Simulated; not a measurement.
# OsF3: the cost of one run

Method: DFT PBE, scalar-relativistic, plane waves, PAW.

## (1) The starting structure

The structure is tetragonal, space group I4/mmm (No. 139). The conventional cell has a = 3.437 Å, b = 3.437 Å, c = 7.677 Å, α = 90.00°, β = 90.00°, γ = 90.00°. Os (site symmetry 4/mmm) has 12 F at 2.43 to 2.58 Å as nearest neighbours. Around F (site symmetry 4/mmm) lie 4 Os at 2.43 Å. F (site symmetry -4m2) is surrounded by 8 F at 2.43 to 2.58 Å and 4 Os at 2.58 Å.

Coordinates:

```xyz
4
Lattice="-1.7184 1.7184 3.8384 1.7184 -1.7184 3.8384 1.7184 1.7184 -3.8384" Properties=species:S:1:pos:R:3 pbc="T T T"
Os    0.0000    0.0000    0.0000
F     0.0000    0.0000    3.8384
F     1.7184    0.0000    1.9192
F     0.0000    1.7184    1.9192
```

This is candidate A: TiAl3 (D0_22) type (I4/mmm, No. 139).

(A quick probe on a coarse mesh, which set the mesh and smearing, is not shown.)

## (3) A loose first relaxation (candidate A)

input.yaml reads:

```yaml
crystal:
  lattice:
    - [-1.7183609988, 1.7183609988, 3.8384167766]
    - [1.7183609988, -1.7183609988, 3.8384167766]
    - [1.7183609988, 1.7183609988, -3.8384167766]
  atoms:
    - { symbol: Os, position: [0.0, 0.0, 0.0], spin: 3.72 }
    - { symbol: F, position: [0.5, 0.5, 0.0], spin: 0.24 }
    - { symbol: F, position: [0.25, 0.75, 0.5], spin: 0.28 }
    - { symbol: F, position: [0.75, 0.25, 0.5], spin: 0.28 }
basis:
  ecutwfc: 420
kpoints:
  mp_grid: { grid: [8, 8, 8] }
hamiltonian:
  xc: pbe
scf:
  occupations: { method: gaussian, width: 0.1 }
  lower_state_search: "off"
output:
  forces: true
  stress: true
  eigenvalues: true
  populations: true
magnetization:
  spin_polarized: true
relax:
  adjacent_minimum: "off"
  f_tol: 0.04
  max_steps: 70
  cell: { stress_tol: 0.4 }
```

Launch:

```sh
> dft run input.yaml --threads 1 --pin off --max-ram 2560MiB --backend cpu --events-out ev --progress --plain --runs-dir out
```

Q: Estimate wall time and peak memory on 1 thread of Arm Neoverse V1, shared host.

About 76 s, with a peak of 0.41 GiB.
